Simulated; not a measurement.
# CaSnF6: the cost of one run

Program: an electronic-structure code. Level of theory: DFT PBE, scalar-relativistic, plane waves, PAW. These are calculated values, not measurements.

## (1) The structure to begin with

The structure is trigonal, space group R-3 (No. 148). Conventional cell: a = 5.798 Å, b = 5.798 Å, c = 14.649 Å, α = 90.00°, β = 90.00°, γ = 120.00°. Ca (site symmetry -3) is surrounded by 6 F at 2.25 Å. Sn (site symmetry -3) has 6 F at 1.97 Å as nearest neighbours. Around F (site symmetry 1) lie 1 Sn at 1.97 Å and 1 Ca at 2.25 Å.

As a file:

```cif
data_structure
_symmetry_space_group_name_H-M 'R-3:H'
_symmetry_Int_Tables_number 148
_cell_length_a 5.7982
_cell_length_b 5.7982
_cell_length_c 14.6492
_cell_angle_alpha 90.000
_cell_angle_beta 90.000
_cell_angle_gamma 120.000
_cell_volume 426.52
loop_
_atom_site_label
_atom_site_type_symbol
_atom_site_symmetry_multiplicity
_atom_site_Wyckoff_symbol
_atom_site_fract_x
_atom_site_fract_y
_atom_site_fract_z
_atom_site_occupancy
Ca1 Ca 3 a 0.00000 0.00000 0.00000 1
Sn1 Sn 3 b 0.33333 0.66667 0.16667 1
F1 F 18 f 0.41677 0.43991 0.24454 1
```

The structure comes from the Materials Project (structure only).

## (2) A first look at the start

File input.yaml:

```yaml
crystal:
  lattice:
    - [2.8991121398, 1.6738031744, 4.8830704254]
    - [-2.8991121398, 1.6738031744, 4.8830704254]
    - [0.0, -3.3476063487, 4.8830704254]
  atoms:
    - { symbol: Ca, position: [0.0, 0.0, 0.0] }
    - { symbol: Sn, position: [0.5, 0.5, 0.5] }
    - { symbol: F, position: [0.19537122, 0.73233042, 0.33869185] }
    - { symbol: F, position: [0.73233042, 0.33869185, 0.19537122] }
    - { symbol: F, position: [0.66130815, 0.80462878, 0.26766958] }
    - { symbol: F, position: [0.26766958, 0.66130815, 0.80462878] }
    - { symbol: F, position: [0.80462878, 0.26766958, 0.66130815] }
    - { symbol: F, position: [0.33869185, 0.19537122, 0.73233042] }
basis:
  ecutwfc: 420
kpoints:
  mp_grid: { grid: [6, 6, 6] }
hamiltonian:
  xc: pbe
scf:
  occupations: { method: gaussian, width: 0.1 }
output:
  forces: true
  stress: true
  eigenvalues: true
```

On the command line:

```bash
dft run input.yaml --threads 4 --pin off --max-ram 5120MiB --backend cpu --events-out ev --progress --plain --runs-dir out
```

What time and memory should one allow on 4 threads of an x86-64 CPU, shared host?

About 1.6 s, with a peak of 0.58 GiB.

Hardware used: 4 threads of Intel Xeon 6975P-C (Granite Rapids). The machine was shared with other jobs. The program was a development build.
